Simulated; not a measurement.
**HgH2: a trial structure relaxed**

Where does this trial cell of HgH2 go when cell and atoms are let free?

Program: an electronic-structure code. Level of theory: DFT PBE, scalar-relativistic, plane waves, PAW. These are calculated values, not measurements.

## Step 1: The structure to begin with

It takes space group P4mm (No. 99, tetragonal). Conventional cell: a = 2.970 Å, b = 2.970 Å, c = 5.375 Å, α = 90.00°, β = 90.00°, γ = 90.00°. Hg (site symmetry 4mm) is surrounded by 4 H at 1.54 Å. H (site symmetry 2mm) is surrounded by 2 Hg at 1.54 Å.

As a file:

```cif
data_structure
_symmetry_space_group_name_H-M 'P 1'
_symmetry_Int_Tables_number 1
_cell_length_a 2.9702
_cell_length_b 2.9702
_cell_length_c 5.3747
_cell_angle_alpha 90.000
_cell_angle_beta 90.000
_cell_angle_gamma 90.000
_cell_volume 47.41
loop_
_atom_site_label
_atom_site_type_symbol
_atom_site_fract_x
_atom_site_fract_y
_atom_site_fract_z
_atom_site_occupancy
Hg1 Hg 0.50000 0.50000 0.74845 1
H1 H 0.50000 0.00000 0.82229 1
H2 H 0.00000 0.50000 0.82229 1
```

The cell is invented: random cell by space group and Wyckoff sites (P4mm, No. 99). Lengths come from tabulated atomic sizes and are only a guess.

## Step 2: Probe: one point on a coarse mesh

File input.yaml:

```yaml
crystal:
  lattice:
    - [2.97015188, 0.0, 0.0]
    - [0.0, 2.97015188, 0.0]
    - [0.0, 0.0, 5.37468248]
  atoms:
    - { symbol: Hg, position: [0.5, 0.5, 0.74844724] }
    - { symbol: H, position: [0.5, 0.0, 0.82228727] }
    - { symbol: H, position: [0.0, 0.5, 0.82228727] }
basis:
  ecutwfc: 420
kpoints:
  mp_grid: { grid: [6, 6, 4] }
hamiltonian:
  xc: pbe
scf:
  occupations: { method: gaussian, width: 0.1 }
  lower_state_search: "off"
output:
  forces: true
  stress: true
  eigenvalues: true
```

Launch:

```sh
$ dft run input.yaml --threads 1 --pin off --max-ram 2560MiB --backend cpu --events-out ev --progress --plain --runs-dir out
```

The log of the run (excerpt; [...] marks lines left out):

```text
Warning: RAYON_NUM_THREADS=1 ignored (pool sized by the plan → 1); use --threads N
[...]
Pseudopotentials: kind: paw
Pseudopotential: Hg, paw, valence charge 20, recommended cutoff 420 eV (normal), Hg.paw
Pseudopotential: H, paw, valence charge 1, recommended cutoff 420 eV (normal), H.paw
Functional definition: PBE
[...]
Crystal: 3 atoms, lattice volume = 47.414 Å³
Basis set: ecut = 420 eV, 893 PW (Γ), exchange–correlation on 40×40×72 points (8 copies of the dense FFT grid, shifted against one another)
Bands: 15, of which v1, the nominal top of the filled ones, is band 11 counted from 1 (10 counted from 0)
Symmetry: 8 space group operations
Space group: P4mm (ITA 99), of the structure as read, at distance tolerance 3.6e-5 Å
k-points: 30 of 144 (time reversal used)
[...]
SCF iter   1: F=—  HF=-13840.698117 eV  |F-HF|=—  |Δ(HF+E_count)|=         —  Δρ=4.55e-3  dr2=8.61e-3  ethr=1.77e-3  ⟨swp⟩=5.3  Hψ=2308  notcnv=0
[...]
SCF iter   6: F=-13840.701499 eV  HF=-13840.701499 eV  |F-HF|=9.50e-8  |Δ(HF+E_count)|=   9.99e-9  Δρ=1.59e-5  dr2=6.44e-8  ethr=4.55e-10  ⟨swp⟩=4.2  Hψ=2259  notcnv=0
[...]
SCF converged after 6 iterations
Free energy (F): -13840.701499 eV
[...]
E sigma→0 (E₀):  -13840.701497 eV
Entropy (-TS):   -0.000005 eV (-0.002 meV/atom)
Fermi energy:    6.884538 eV
[...]
--- Forces (eV/Å), atoms counted from 1 ---
  atom   1  Hg     0.00000000     0.00000000    -3.09570396
  atom   2  H      0.00000000     0.00000000     1.54787293
  atom   3  H      0.00000000     0.00000000     1.54787293
[...]
--- Stress (GPa, compression-positive) ---
       56.062246       0.000000       0.000000
        0.000000      56.062246       0.000000
        0.000000       0.000000       3.959753
  P = ⅓ Tr σ = 38.6947 GPa (386.947 kbar)
--- Band table (eV; the first three rows and the last of 30) ---
  k-point 0: bands = ["-110.0494", "-58.5875", "-58.5875", "-58.3702", "-6.9953", "-6.6113", "-1.4811", "-1.4811", "-1.2547", "-1.1830", "5.8350", "9.9046", "13.6072", "15.8363", "15.8363"]
[...]
```

It took 2.9 s on 1 thread of Arm Neoverse N1, shared host; peak memory 0.28 GiB.

From the probe: pressure 38.7 GPa, largest force 3.10 eV/Å, gap on this mesh none (metal). A guess like this is first relaxed loosely on the coarse mesh.

## Step 3: Rough relaxation on the coarse mesh

input.yaml, as its differences from that of step 2:

```diff
@@ -22 +22,6 @@
   eigenvalues: true
+relax:
+  adjacent_minimum: "off"
+  f_tol: 0.04
+  max_steps: 70
+  cell: { stress_tol: 0.4 }
```

Launch:

```sh
$ dft run input.yaml --threads 1 --pin off --max-ram 2560MiB --backend cpu --events-out ev --progress --plain --runs-dir out
```

The log of the run:

```text
Warning: RAYON_NUM_THREADS=1 ignored (pool sized by the plan → 1); use --threads N
Engine: dft, aarch64-unknown-linux-gnu
[... 4 set-up lines as earlier in the session ...]
  parameter kappa = 0.804
  parameter beta = 0.06672455060314922
  exchange = pbe_x(kappa = kappa, mu = beta*pi^2/3)
  correlation = pbe_c(beta = beta)
Crystal: 3 atoms, lattice volume = 47.414 Å³
Basis set: ecut = 420 eV, 893 PW (Γ), exchange–correlation on 40×40×72 points (8 copies of the dense FFT grid, shifted against one another)
Bands: 15, of which v1, the nominal top of the filled ones, is band 11 counted from 1 (10 counted from 0)
[... 2 set-up lines as earlier in the session ...]
k-points: 30 of 144 (time reversal used)
Non-local potential: Hg, projectors of the file, l = 0: 3, l = 1: 2, l = 2: 2, l = 3: 1
Non-local potential: H, projectors of the file, l = 0: 2, l = 1: 1
PAW form: soft (Blöchl's): semilocal exchange-correlation on the pseudo side does not see the compensation charge
PAW one-centre angular grid: Hg, 590 points (default); XC on 64 Gauss nodes
PAW one-centre angular grid: H, 110 points (default); XC on 64 Gauss nodes
Initial density: superposition of atomic densities (neutral atoms: chi_scale 0, normalization atom), corrected by the library's trained network
Initial wavefunctions: pseudopotential atomic-orbital guess
Functional: x = pbe(κ = 0.804, μ = 0.2195149727645171), c = pbe(β = 0.06672455060314922)
SCF iter   1: F=—  HF=-13840.698117 eV  |F-HF|=—  |Δ(HF+E_count)|=         —  Δρ=4.55e-3  dr2=8.61e-3  ethr=1.77e-3  ⟨swp⟩=5.3  Hψ=2308  notcnv=0
preconditioner: auto → none  [insulator: Δε(μ)=0.488 eV  Ē_g=14.278 eV  σ=0.100 eV  W_gap=1.00  n_scr=8 (ndim 8)  ℏωp=20.2 eV  f_vac=0.370  D(μ)=0.00/eV (n_scr^D=0)  ε∞_Penn≈3.0]
SCF iter   2: F=—  HF=-13840.700305 eV  |F-HF|=—  |Δ(HF+E_count)|=   2.19e-3  Δρ=2.10e-3  dr2=1.02e-3  ethr=3.92e-5  ⟨swp⟩=2.1  Hψ=938  notcnv=0
SCF iter   3: F=—  HF=-13840.701270 eV  |F-HF|=—  |Δ(HF+E_count)|=   9.65e-4  Δρ=9.08e-4  dr2=2.94e-4  ethr=4.65e-6  ⟨swp⟩=2.0  Hψ=662  notcnv=0
SCF iter   4: F=—  HF=-13840.701517 eV  |F-HF|=—  |Δ(HF+E_count)|=   2.48e-4  Δρ=1.81e-4  dr2=1.56e-5  ethr=1.34e-6  ⟨swp⟩=2.0  Hψ=643  notcnv=0
SCF iter   5: F=—  HF=-13840.701499 eV  |F-HF|=—  |Δ(HF+E_count)|=   1.80e-5  Δρ=5.03e-5  dr2=1.24e-6  ethr=7.08e-8  ⟨swp⟩=2.0  Hψ=663  notcnv=0
SCF iter   6: F=-13840.701499 eV  HF=-13840.701499 eV  |F-HF|=9.50e-8  |Δ(HF+E_count)|=   1.00e-8  Δρ=1.59e-5  dr2=6.44e-8  ethr=4.55e-10  ⟨swp⟩=4.2  Hψ=2258  notcnv=0
SCF 1 converged in 6 iterations: F = -13840.701499 eV  dr2 = 6.44e-8
relax step   1: F+E_penalty+E_count = -13840.70149934 eV  Δ(F+E_penalty+E_count) = +0.000e0 eV  max|allowed force component| = 3.096e0 eV/Å  Δτ_max = 0.0000 Å  P = +38.695 GPa  Ω = 47.414 Å³  (6 SCF iters, dr2 threshold 1.00e-7 eV, accepted)
Crystal: 3 atoms, lattice volume = 52.208 Å³
Basis set: ecut = 420 eV, 1033 PW (Γ), exchange–correlation on 40×40×72 points (8 copies of the dense FFT grid, shifted against one another)
Initial density: handed on by an earlier stage of this run
Initial wavefunctions: those handed on with the density
iter 1 solved again at ethr=2.60e-4 eV; its pass at ethr=3.10e-3 eV (dr2=5.72e-2 eV) is discarded
SCF iter   1: F=—  HF=-13842.106467 eV  |F-HF|=—  |Δ(HF+E_count)|=         —  Δρ=1.25e-2  dr2=5.76e-2  ethr=2.60e-4  ⟨swp⟩=1.0  Hψ=3115  notcnv=0
preconditioner: auto → none  [insulator: Δε(μ)=0.345 eV  Ē_g=13.512 eV  σ=0.100 eV  W_gap=0.99  n_scr=16 (ndim 8)  ℏωp=19.2 eV  f_vac=0.370  D(μ)=0.04/eV (n_scr^D=0)  ε∞_Penn≈3.0]
SCF iter   2: F=—  HF=-13842.088528 eV  |F-HF|=—  |Δ(HF+E_count)|=   1.79e-2  Δρ=4.65e-3  dr2=6.49e-3  ethr=2.60e-4  ⟨swp⟩=2.0  Hψ=772  notcnv=0
SCF iter   3: F=—  HF=-13842.087281 eV  |F-HF|=—  |Δ(HF+E_count)|=   1.25e-3  Δρ=1.63e-3  dr2=8.10e-4  ethr=2.95e-5  ⟨swp⟩=2.9  Hψ=997  notcnv=0
SCF iter   4: F=—  HF=-13842.087227 eV  |F-HF|=—  |Δ(HF+E_count)|=   5.38e-5  Δρ=2.87e-4  dr2=4.58e-5  ethr=3.68e-6  ⟨swp⟩=2.0  Hψ=660  notcnv=0
SCF iter   5: F=—  HF=-13842.087267 eV  |F-HF|=—  |Δ(HF+E_count)|=   3.97e-5  Δρ=1.17e-4  dr2=9.42e-6  ethr=2.08e-7  ⟨swp⟩=2.1  Hψ=662  notcnv=0
SCF iter   6: F=-13842.087267 eV  HF=-13842.087266 eV  |F-HF|=1.07e-7  |Δ(HF+E_count)|=   6.72e-7  Δρ=1.99e-5  dr2=1.11e-7  ethr=1.36e-9  ⟨swp⟩=4.0  Hψ=2340  notcnv=0
SCF 2 converged in 6 iterations: F = -13842.087267 eV  dr2 = 1.11e-7
relax step   2: F+E_penalty+E_count = -13842.08726660 eV  Δ(F+E_penalty+E_count) = -1.386e0 eV  max|allowed force component| = 1.582e0 eV/Å  Δτ_max = 0.0474 Å  P = +20.165 GPa  Ω = 52.208 Å³  energy of the carried Pulay correction = -4.597e-3 eV  (6 SCF iters, dr2 threshold 3.00e-7 eV, accepted)
Crystal: 3 atoms, lattice volume = 57.555 Å³
Basis set: ecut = 420 eV, 1139 PW (Γ), exchange–correlation on 40×40×72 points (8 copies of the dense FFT grid, shifted against one another)
iter 1 solved again at ethr=2.54e-4 eV; its pass at ethr=3.10e-3 eV (dr2=5.59e-2 eV) is discarded
SCF iter   1: F=—  HF=-13842.799515 eV  |F-HF|=—  |Δ(HF+E_count)|=         —  Δρ=1.10e-2  dr2=5.65e-2  ethr=2.54e-4  ⟨swp⟩=1.0  Hψ=3088  notcnv=0
preconditioner: auto → none  [insulator: Δε(μ)=0.177 eV  Ē_g=12.731 eV  σ=0.100 eV  W_gap=0.79  n_scr=16 (ndim 8)  ℏωp=18.3 eV  f_vac=0.373  D(μ)=0.30/eV (n_scr^D=0)  ε∞_Penn≈3.1]
SCF iter   2: F=—  HF=-13842.782117 eV  |F-HF|=—  |Δ(HF+E_count)|=   1.74e-2  Δρ=3.95e-3  dr2=6.28e-3  ethr=2.54e-4  ⟨swp⟩=2.0  Hψ=778  notcnv=0
SCF iter   3: F=—  HF=-13842.780752 eV  |F-HF|=—  |Δ(HF+E_count)|=   1.36e-3  Δρ=1.45e-3  dr2=8.18e-4  ethr=2.85e-5  ⟨swp⟩=2.9  Hψ=1044  notcnv=0
SCF iter   4: F=—  HF=-13842.780653 eV  |F-HF|=—  |Δ(HF+E_count)|=   9.91e-5  Δρ=2.42e-4  dr2=3.48e-5  ethr=3.72e-6  ⟨swp⟩=2.0  Hψ=661  notcnv=0
SCF iter   5: F=—  HF=-13842.780721 eV  |F-HF|=—  |Δ(HF+E_count)|=   6.82e-5  Δρ=9.69e-5  dr2=6.01e-6  ethr=1.58e-7  ⟨swp⟩=2.1  Hψ=661  notcnv=0
SCF iter   6: F=-13842.780722 eV  HF=-13842.780722 eV  |F-HF|=1.03e-7  |Δ(HF+E_count)|=   4.52e-7  Δρ=1.61e-5  dr2=8.26e-8  ethr=1.36e-9  ⟨swp⟩=4.0  Hψ=2344  notcnv=0
SCF 3 converged in 6 iterations: F = -13842.780722 eV  dr2 = 8.26e-8
relax step   3: F+E_penalty+E_count = -13842.78072199 eV  Δ(F+E_penalty+E_count) = -6.935e-1 eV  max|allowed force component| = 4.115e-1 eV/Å  Δτ_max = 0.0423 Å  P = +8.448 GPa  Ω = 57.555 Å³  energy of the carried Pulay correction = -9.233e-3 eV  (6 SCF iters, dr2 threshold 3.00e-7 eV, accepted)
[... from here on, the SCF cycles and remarks between the steps are left out ...]
relax step   4: F+E_penalty+E_count = -13843.09608077 eV  Δ(F+E_penalty+E_count) = -3.154e-1 eV  max|allowed force component| = 5.914e-1 eV/Å  Δτ_max = 0.0478 Å  P = +4.813 GPa  Ω = 62.425 Å³  energy of the carried Pulay correction = -1.307e-2 eV  (7 SCF iters, dr2 threshold 3.00e-7 eV, accepted)
relax step   5: F+E_penalty+E_count = -13843.42988656 eV  Δ(F+E_penalty+E_count) = -3.338e-1 eV  max|allowed force component| = 7.315e-1 eV/Å  Δτ_max = 0.1338 Å  P = +1.790 GPa  Ω = 67.090 Å³  energy of the carried Pulay correction = -1.644e-2 eV  (7 SCF iters, dr2 threshold 3.00e-7 eV, accepted)
relax step   6: F+E_penalty+E_count = -13843.54662106 eV  Δ(F+E_penalty+E_count) = -1.167e-1 eV  max|allowed force component| = 8.633e-2 eV/Å  Δτ_max = 0.1871 Å  P = -2.781 GPa  Ω = 71.708 Å³  energy of the carried Pulay correction = -1.953e-2 eV  (6 SCF iters, dr2 threshold 3.00e-7 eV, accepted)
relax step   7: F+E_penalty+E_count = -13843.59740357 eV  Δ(F+E_penalty+E_count) = -5.078e-2 eV  max|allowed force component| = 1.193e-2 eV/Å  Δτ_max = 0.0169 Å  P = +0.325 GPa  Ω = 65.265 Å³  energy of the carried Pulay correction = -1.515e-2 eV  (6 SCF iters, dr2 threshold 3.00e-7 eV, accepted)
relax step   8: F+E_penalty+E_count = -13843.61953625 eV  Δ(F+E_penalty+E_count) = -2.213e-2 eV  max|allowed force component| = 9.518e-3 eV/Å  Δτ_max = 0.0004 Å  P = +0.141 GPa  Ω = 61.939 Å³  energy of the carried Pulay correction = -1.270e-2 eV  (5 SCF iters, dr2 threshold 3.00e-7 eV, accepted)
relax step   9: F+E_penalty+E_count = -13843.63470164 eV  Δ(F+E_penalty+E_count) = -1.517e-2 eV  max|allowed force component| = 2.342e-2 eV/Å  Δτ_max = 0.0033 Å  P = +0.311 GPa  Ω = 59.326 Å³  energy of the carried Pulay correction = -1.067e-2 eV  (5 SCF iters, dr2 threshold 3.00e-7 eV, accepted)
relax step  10: F+E_penalty+E_count = -13843.65382543 eV  Δ(F+E_penalty+E_count) = -1.912e-2 eV  max|allowed force component| = 2.851e-2 eV/Å  Δτ_max = 0.0018 Å  P = +0.298 GPa  Ω = 56.595 Å³  energy of the carried Pulay correction = -8.435e-3 eV  (5 SCF iters, dr2 threshold 3.00e-7 eV, accepted)
relax step  11: F+E_penalty+E_count = -13843.68485975 eV  Δ(F+E_penalty+E_count) = -3.103e-2 eV  max|allowed force component| = 1.837e-2 eV/Å  Δτ_max = 0.0020 Å  P = -0.207 GPa  Ω = 53.347 Å³  energy of the carried Pulay correction = -5.625e-3 eV  (5 SCF iters, dr2 threshold 3.00e-7 eV, accepted)
relax step  12: F+E_penalty+E_count = -13843.71765895 eV  Δ(F+E_penalty+E_count) = -3.280e-2 eV  max|allowed force component| = 1.135e-2 eV/Å  Δτ_max = 0.0016 Å  P = +0.443 GPa  Ω = 49.513 Å³  energy of the carried Pulay correction = -2.068e-3 eV  (6 SCF iters, dr2 threshold 3.00e-7 eV, accepted)
relax step  13: F+E_penalty+E_count = -13843.75938991 eV  Δ(F+E_penalty+E_count) = -4.173e-2 eV  max|allowed force component| = 2.461e-3 eV/Å  Δτ_max = 0.0026 Å  P = +0.648 GPa  Ω = 45.978 Å³  energy of the carried Pulay correction = +1.469e-3 eV  (5 SCF iters, dr2 threshold 3.00e-7 eV, accepted)
relax step  14: F+E_penalty+E_count = -13843.78852110 eV  Δ(F+E_penalty+E_count) = -2.913e-2 eV  max|allowed force component| = 1.302e-2 eV/Å  Δτ_max = 0.0057 Å  P = +0.610 GPa  Ω = 42.795 Å³  energy of the carried Pulay correction = +4.892e-3 eV  (5 SCF iters, dr2 threshold 3.00e-7 eV, accepted)
relax step  15: F+E_penalty+E_count = -13843.78871594 eV  Δ(F+E_penalty+E_count) = -1.948e-4 eV  max|allowed force component| = 8.294e-3 eV/Å  Δτ_max = 0.0018 Å  P = -0.067 GPa  Ω = 43.226 Å³  energy of the carried Pulay correction = +4.415e-3 eV  (5 SCF iters, dr2 threshold 3.00e-7 eV, accepted)
relax step  16: F+E_penalty+E_count = -13843.88463233 eV  Δ(F+E_penalty+E_count) = -9.592e-2 eV  max|allowed force component| = 8.227e-3 eV/Å  Δτ_max = 0.0000 Å  P = +3.026 GPa  Ω = 43.226 Å³  stress off target by 4.61e0 GPa  SCF on the basis re-selected at this cell (its energy is not comparable with the rows above)  (6 SCF iters)
relax step  17: F+E_penalty+E_count = -13843.90727934 eV  Δ(F+E_penalty+E_count) = -2.265e-2 eV  max|allowed force component| = 5.392e-4 eV/Å  Δτ_max = 0.0028 Å  P = +1.005 GPa  Ω = 44.251 Å³  energy of the carried Pulay correction = -7.431e-4 eV  (5 SCF iters, dr2 threshold 3.00e-7 eV, accepted)
relax step  18: F+E_penalty+E_count = -13843.90955031 eV  Δ(F+E_penalty+E_count) = -2.271e-3 eV  max|allowed force component| = 3.209e-3 eV/Å  Δτ_max = 0.0013 Å  P = +0.061 GPa  Ω = 45.128 Å³  energy of the carried Pulay correction = -1.363e-3 eV  (5 SCF iters, dr2 threshold 3.00e-7 eV, accepted)
iter 1 solved again at ethr=3.12e-8 eV; its pass at ethr=3.10e-3 eV (dr2=6.87e-6 eV) is discarded
SCF iter   1: F=—  HF=-13843.908378 eV  |F-HF|=—  |Δ(HF+E_count)|=         —  Δρ=3.87e-4  dr2=2.33e-6  ethr=3.12e-8  ⟨swp⟩=3.2  Hψ=3520  notcnv=0
preconditioner: auto → none  [insulator: Δε(μ)=0.154 eV  Ē_g=12.641 eV  σ=0.100 eV  W_gap=0.72  n_scr=10 (ndim 8)  ℏωp=20.7 eV  f_vac=0.179  D(μ)=0.63/eV (n_scr^D=0)  ε∞_Penn≈3.7]
SCF iter   2: F=—  HF=-13843.910211 eV  |F-HF|=—  |Δ(HF+E_count)|=   1.83e-3  Δρ=1.93e-4  dr2=5.28e-7  ethr=1.06e-8  ⟨swp⟩=2.0  Hψ=651  notcnv=0
SCF iter   3: F=—  HF=-13843.911000 eV  |F-HF|=—  |Δ(HF+E_count)|=   7.89e-4  Δρ=1.27e-5  dr2=1.07e-8  ethr=2.40e-9  ⟨swp⟩=2.0  Hψ=655  notcnv=0
SCF iter   4: F=—  HF=-13843.911003 eV  |F-HF|=—  |Δ(HF+E_count)|=   3.26e-6  Δρ=2.28e-6  dr2=2.19e-9  ethr=8.73e-12  ⟨swp⟩=5.8  Hψ=1940  notcnv=0
SCF iter   5: F=-13843.911003 eV  HF=-13843.911003 eV  |F-HF|=2.54e-9  |Δ(HF+E_count)|=   2.91e-8  Δρ=1.32e-6  dr2=8.02e-10  ethr=8.73e-12  ⟨swp⟩=4.9  Hψ=1775  notcnv=0
SCF 19 converged in 5 iterations: F = -13843.911003 eV  dr2 = 8.02e-10
relax step  19: F+E_penalty+E_count = -13843.91100323 eV  Δ(F+E_penalty+E_count) = -1.453e-3 eV  max|allowed force component| = 3.195e-3 eV/Å  Δτ_max = 0.0000 Å  P = +0.077 GPa  Ω = 45.128 Å³  stress off target by 1.72e-1 GPa  SCF on the basis re-selected at this cell (its energy is not comparable with the rows above)  (5 SCF iters)
basis re-selected at this cell: Δ(F+E_penalty+E_count) = -1.453e-3 eV, ΔP = +0.016 GPa vs the last step (what re-selecting the basis moved, of the pressure what is left beyond the Pulay correction that the steps carried, after the strain that the cell walked since its last selection, with what the two solves' SCF thresholds leave and, on support functions, any second-order correction that the steps lacked; it is no measure of the basis error at this ecutwfc). This SCF's stress stands 1.72e-1 GPa from its target on what of the cell is left free (relax.cell.stress_tol is 4.00e-1 GPa) and its largest allowed force component is 3.20e-3 eV/Å (relax.f_tol is 4.00e-2 eV/Å): within both
SCF converged after 5 iterations
Free energy (F): -13843.911003 eV
Harris-Foulkes:  -13843.911003 eV  (|F-HF|=2.54e-9)
Internal energy: -13843.907838 eV  (E = F + TS)
E sigma→0 (E₀):  -13843.909421 eV
Entropy (-TS):   -0.003165 eV (-1.055 meV/atom)
Fermi energy:    6.751463 eV
--- Per-component energies (eV) ---
  E_band       = -559.971574
  E_kinetic    = 628.622633
  E_local      = -3527.805427  (includes V_loc(G=0)·N_el)
  E_nonlocal   = 72.897755
  E_hartree    = 1496.022150
  E_xc         = -238.151151
  E_vxc        = -285.203398  (∫ρ·V_xc dr)
  E_paw        = -9943.893261  (= ΣΔE_a)
  E_vpaw       = -440.524322  (= ΣTr[D̂ρ^β])
  E_aug_tail   = -0.001200  (compensation charges beyond the density's cutoff)
  E_ewald      = -2331.599336
  E_smearing   = -0.003165  (= −TS)
  E_closure    = 0.000000  (closes the sum)
  Σ components = -13843.911003   (vs F -13843.911003, Δ=0.00e0)
--- Forces (eV/Å), atoms counted from 1 ---
  atom   1  Hg     0.00000000     0.00000000     0.00319577
  atom   2  H     -0.00000000     0.00000000    -0.00159748
  atom   3  H     -0.00000000     0.00000000    -0.00159748
  max |Σ_I F_I| component: 8.09e-7 eV/Å
--- Stress (GPa, compression-positive) ---
        0.172316       0.000000      -0.000000
        0.000000       0.172316      -0.000000
       -0.000000      -0.000000      -0.114013
  P = ⅓ Tr σ = 0.0769 GPa (0.769 kbar)
--- Band table (eV; the first three rows and the last of 30) ---
  k-point 0: bands = ["-108.8130", "-57.2628", "-57.2628", "-57.1539", "-2.8382", "-2.6928", "-0.8960", "-0.3790", "-0.1676", "-0.1676", "9.6115", "11.7886", "11.7886", "14.5091", "14.6907"]
  k-point 1: bands = ["-108.8129", "-57.2623", "-57.2623", "-57.1607", "-2.6520", "-2.6324", "-0.3673", "-0.3673", "-0.3586", "0.0826", "9.2962", "9.8230", "12.7170", "12.7170", "15.2956"]
  k-point 2: bands = ["-108.8127", "-57.2619", "-57.2619", "-57.1675", "-2.5712", "-2.4783", "-0.5550", "-0.5550", "-0.3381", "1.7911", "5.9904", "10.0888", "13.9619", "13.9619", "16.7625"]
  k-point 29: bands = ["-108.8127", "-57.2655", "-57.2655", "-57.1672", "-0.8067", "-0.8067", "-0.7476", "-0.5505", "-0.0138", "3.0426", "3.0426", "5.9936", "9.2724", "14.1091", "14.2620"]
--- Relaxed structure (17 steps of the walk, 17 accepted, 2 SCFs on fresh bases) ---
  F+E_penalty+E_count = -13843.91100323 eV   max|allowed force component| = 3.195e-3 eV/Å   (the final SCF, on the basis selected at the relaxed cell)
  cell:  # Å, volume = 45.1280 Å³
    - [3.707716991175695, 1.2643648712431126e-33, -3.658755846159757e-32]
    - [-1.185342066790418e-33, 3.707716991175695, 0.0]
    - [-6.620756021726545e-32, 0.0, 3.282710376965613]
  atoms:
    - { symbol: Hg, position: [0.5000000000000001, 0.5000000000000001, 0.7974730798904088] }
    - { symbol: H, position: [0.5000000000000001, 2.138211768073756e-50, 0.7977743500547958] }
    - { symbol: H, position: [2.129849906986298e-33, 0.5000000000000001, 0.7977743500547958] }
```

It took 70 s on 1 thread of Arm Neoverse N1, shared host; peak memory 0.3 GiB.

Relaxation path:

```csv
step,energy from step 1 (eV/cell),largest force component (eV/Å),pressure (GPa),volume (Å³)
1,0.0000,3.0957,38.69,47.41
2,-1.3858,1.5817,20.16,52.21
3,-2.0792,0.4115,8.45,57.55
4,-2.3946,0.5914,4.81,62.43
5,-2.7284,0.7315,1.79,67.09
6,-2.8451,0.0863,-2.78,71.71
7,-2.8959,0.0119,0.32,65.26
8,-2.9180,0.0095,0.14,61.94
9,-2.9332,0.0234,0.31,59.33
10,-2.9523,0.0285,0.30,56.59
11,-2.9834,0.0184,-0.21,53.35
12,-3.0162,0.0113,0.44,49.51
13,-3.0579,0.0025,0.65,45.98
14,-3.0870,0.0130,0.61,42.80
15,-3.0872,0.0083,-0.07,43.23
16,-3.1831,0.0082,3.03,43.23
17,-3.2058,0.0005,1.01,44.25
18,-3.2081,0.0032,0.06,45.13
19,-3.2095,0.0032,0.08,45.13
```

Step 1 is the start. Steps 16, 19 each repeat the geometry before them on a plane-wave basis chosen anew, so the energy can jump there without any move.

|  | before | after | change |
| --- | --- | --- | --- |
| a (Å) | 2.970 | 3.708 | +24.8 % |
| b (Å) | 2.970 | 3.708 | +24.8 % |
| c (Å) | 5.375 | 3.283 | -38.9 % |
| volume (Å³/atom) | 15.80 | 15.04 | -4.8 % |
| shortest distance (Å) | 1.537 | 1.854 | +20.6 % |
| space group (0.01 Å) | P4mm | P4/mmm | changed |

The run keeps the 8 symmetry operations of the start, so it could not have lowered the symmetry.

(Continued in part 2 of 2.)
